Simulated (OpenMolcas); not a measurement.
# C6H4F2 (1,2-difluorobenzene), step by step

We compute the energy (HF/ANO-S-MB), then the energy (CASSCF(6,6)/ANO-S-VDZP), then the energy (CASPT2(6,6)/ANO-S-VDZP) of C6H4F2 (1,2-difluorobenzene). 

Program for the calculation: OpenMolcas 26.06.

### 1 The structure to begin with

C6H4F2 has 12 atoms, charge 0, and is taken as a singlet. SMILES: `Fc1ccccc1F`. Geometry: relaxed at GFN2-xTB.

Bond lengths: F1–C2 1.344 Å, C2–C3 1.383 Å, C3–C4 1.384 Å, C4–C5 1.384 Å, C5–C6 1.384 Å, C2–C7 1.389 Å, C6–C7 1.383 Å, C7–F8 1.344 Å, C3–H9 1.078 Å, C4–H10 1.079 Å, C5–H11 1.079 Å, C6–H12 1.078 Å. Some angles: F1–C2–C3 119.6°, F1–C2–C7 120.2°, C3–C2–C7 120.2°, C2–C3–C4 119.5°, C3–C4–C5 120.3°, C4–C5–C6 120.3°, C5–C6–C7 119.5°, C2–C7–C6 120.3°, C2–C7–F8 120.2°, C6–C7–F8 119.5°.

### 2 The energy at HF/ANO-S-MB (run 1)

struct.xyz reads:

```xyz
12

F      0.549610    -1.266810     2.308710
C      0.281940    -0.626970     1.157580
C      0.959160     0.539510     0.851460
C      0.681870     1.196890    -0.334910
C     -0.265610     0.691690    -1.208840
C     -0.944990    -0.475380    -0.904180
C     -0.669150    -1.133460     0.280690
F     -1.327670    -2.266740     0.578160
H      1.692040     0.915580     1.547050
H      1.209770     2.106680    -0.573950
H     -0.479800     1.205900    -2.132410
H     -1.687170    -0.886880    -1.569360
```

step1.input reads:

```
* C6H4F2 Hartree-Fock
&GATEWAY
COORD=struct.xyz
BASIS=ANO-S-MB
GROUP=NoSym
&SEWARD
&SCF
PRORBITALS=0
```

Launch:

```sh
export MOLCAS_MEM=1860
pymolcas step1.input > step1.log
```

What it wrote:

```text
--- Start Module: gateway ---
[...]
--- Stop Module: gateway /rc=_RC_ALL_IS_WELL_ ---
--- Start Module: seward ---
[...]
      Basis functions           44
--- Stop Module: seward /rc=_RC_ALL_IS_WELL_ ---
[...]
--- Start Module: scf ---
[...]
       Convergence after  11 Iterations
[...]
::    Total SCF energy                               -427.7698591515
[...]
      Total spin, S                                     0.0000000000
[...]
      Total electronic charge=   58.000000
      Total            charge=   -0.000000
[...]
      Dipole Moment (debye):
      Origin of the operator (angstrom)=   -0.1186   -0.5390    0.4402
                   X=  4.6610E-01               Y=  2.1222E+00               Z= -1.7318E+00           Total=  2.7786E+00
      Quadrupole Moment (debye*angstrom):
[...]
--- Stop Module: scf /rc=_RC_ALL_IS_WELL_ ---
[...]
```

Run time: 3.6 s. Hardware: 1 thread of Arm Neoverse V1, shared host; peak memory 0.38 GiB.

### 3 The energy at CASSCF(6,6)/ANO-S-VDZP (RICD fitting) (run 2)

struct.xyz is that of step 2.

step2.input reads:

```
&GATEWAY
 COORD=struct.xyz
 BASIS=ANO-S-MB
 GROUP=NoSym

&SEWARD

&RASSCF
 FILEORB=$CurrDir/step1.ScfOrb
 ALTER=1
 1 32 33
 SPIN=1
 NACTEL=6 0 0
 INACTIVE=26
 RAS2=6
 ORBLISTING=Nothing
>>> COPY $Project.RunFile RUNFIL1
>>> COPY $Project.RasOrb INPORB

&GATEWAY
 COORD=struct.xyz
 BASIS=ANO-S-VDZP
 GROUP=NoSym
 RICD

&SEWARD
>>> COPY $Project.RunFile RUNFIL2

&EXPBAS

&RASSCF
 FILEORB=$Project.ExpOrb
 SPIN=1
 NACTEL=6 0 0
 INACTIVE=26
 RAS2=6
 ORBLISTING=Nothing
 ORBAPPEAR=Compact
```

Launch:

```sh
export MOLCAS_MEM=1860
pymolcas step2.input > step2.log
```

What it wrote:

```text
--- Start Module: gateway ---
[...]
--- Stop Module: gateway /rc=_RC_ALL_IS_WELL_ ---
[...]
      Basis functions           44
[...]
      Number of active orbitals                  6
[...]
      Spin quantum number                      0.0
[...]
      Active orbitals                            6
[...]
      Number of CSFs                           175
[...]
      Number of root(s) required                 1
[...]
      Convergence after  9 iterations
[...]
      printout of CI-coefficients larger than  0.05 for root  1
      energy=    -427.847282
      conf/sym  111111     Coeff  Weight
             1  222000  -0.93400 0.87235
            13  220020   0.15954 0.02545
            18  2udud0  -0.12811 0.01641
            27  u2d0ud  -0.11282 0.01273
            29  202200   0.15681 0.02459
            38  ud2u0d   0.11371 0.01293
[...]
      Natural orbitals and occupation numbers for root  1
      sym 1:   1.959124   1.889253   1.886946   0.111966   0.112600   0.040111
      ************************************************************************************************************************
      *                                                    Final results                                                     *
[...]
::    RASSCF root number  1 Total energy:   -427.84728164
[...]
      Basis functions          132
[...]
--- Start Module: expbas ---
[...]
--- Stop Module: expbas /rc=_RC_ALL_IS_WELL_ ---
--- Start Module: rasscf ---
[...]
      Convergence after 11 iterations
[...]
      Natural orbitals and occupation numbers for root  1
      sym 1:   1.961193   1.902821   1.901542   0.099191   0.098895   0.036358
      ************************************************************************************************************************
      *                                                    Final results                                                     *
[...]
::    RASSCF root number  1 Total energy:   -428.55621919
[...]
      Total electronic charge=   58.000000
      Total            charge=   -0.000000
[...]
      Dipole Moment (debye):
      Origin of the operator (angstrom)=   -0.1186   -0.5390    0.4402
                   X=  5.9610E-01               Y=  2.7098E+00               Z= -2.2121E+00           Total=  3.5485E+00
      Quadrupole Moment (debye*angstrom):
[...]
--- Stop Module: rasscf /rc=_RC_ALL_IS_WELL_ ---
[...]
```

Wall time 20 s (1 thread of Arm Neoverse V1, shared host); peak memory 0.38 GiB.

### 4 A single-point energy at CASPT2(6,6)/ANO-S-VDZP (RICD fitting, ipea shift 0.25 Eh, pt2 variant SS) (run 3)

struct.xyz is that of step 3.

step3.inp reads:

```
&GATEWAY
  Coord = struct.xyz
  Basis = ANO-S-VDZP
  Group = NoSym
  RICD

&SEWARD

&RASSCF
  FileOrb = $CurrDir/step2.RasOrb
  Spin = 1
  Nactel = 6 0 0
  Inactive = 26
  Ras2 = 6
  OrbListing = Nothing
  OrbAppear = Compact

&CASPT2
  Imaginary = 0.2
```

Launch:

```sh
export MOLCAS_MEM=1860
pymolcas step3.inp > step3.log
```

What it wrote:

```text
--- Start Module: gateway ---
[...]
--- Stop Module: gateway /rc=_RC_ALL_IS_WELL_ ---
[...]
      Basis functions          132
[...]
--- Start Module: rasscf ---
[...]
      Number of active orbitals                  6
[...]
      Spin quantum number                      0.0
[...]
      Active orbitals                            6
[...]
      Number of CSFs                           175
[...]
      Number of root(s) required                 1
[...]
      Convergence after  4 iterations
[...]
      printout of CI-coefficients larger than  0.05 for root  1
      energy=    -428.556219
      conf/sym  111111     Coeff  Weight
             1  222000  -0.94163 0.88667
            13  220020   0.14690 0.02158
            18  2udud0  -0.11223 0.01260
            27  u2d0ud  -0.10914 0.01191
            29  202200   0.14672 0.02153
            38  ud2u0d   0.10767 0.01159
[...]
      Natural orbitals and occupation numbers for root  1
      sym 1:   1.961193   1.902821   1.901542   0.099191   0.098895   0.036358
      ************************************************************************************************************************
      *                                                    Final results                                                     *
[...]
::    RASSCF root number  1 Total energy:   -428.55621919
[...]
      Total electronic charge=   58.000000
      Total            charge=   -0.000000
[...]
      Dipole Moment (debye):
      Origin of the operator (angstrom)=   -0.1186   -0.5390    0.4402
                   X=  5.9611E-01               Y=  2.7099E+00               Z= -2.2121E+00           Total=  3.5486E+00
      Quadrupole Moment (debye*angstrom):
[...]
--- Stop Module: rasscf /rc=_RC_ALL_IS_WELL_ ---
[...]
--- Start Module: caspt2 ---
[...]
      E2 (Variational):          -1.0704168962
      Total energy:            -429.6266360847
[...]
      Reference weight:           0.75669
[...]
::    CASPT2 Root  1     Total energy:   -429.62663608
[...]
--- Stop Module: caspt2 /rc=_RC_ALL_IS_WELL_ ---
[...]
```

It took 17 s on 1 thread of Arm Neoverse V1, shared host; peak memory 0.16 GiB.

### 5 Summary of results

| quantity | value |
| --- | --- |
| run 1, HF/ANO-S-MB: total energy | -427.76986 Eh |
| run 1, HF/ANO-S-MB: dipole moment | 2.78 D |
| run 1, HF/ANO-S-MB: HOMO energy | -12.53 eV |
| run 1, HF/ANO-S-MB: LUMO energy | 0.76 eV |
| run 1, HF/ANO-S-MB: HOMO–LUMO gap | 13.30 eV |
| run 2, CASSCF(6,6)/ANO-S-VDZP: total energy | -428.55622 Eh |
| run 2, CASSCF(6,6)/ANO-S-VDZP: dipole moment (CASSCF density) | 3.55 D |
| run 3, CASPT2(6,6)/ANO-S-VDZP: total energy | -429.62664 Eh |
| run 3, CASPT2(6,6)/ANO-S-VDZP: dipole moment (CASSCF density) | 3.55 D |

What this shows: Mulliken charges (run 1, HF/ANO-S-MB) run from -0.27 on F8 to +0.27 on H9.
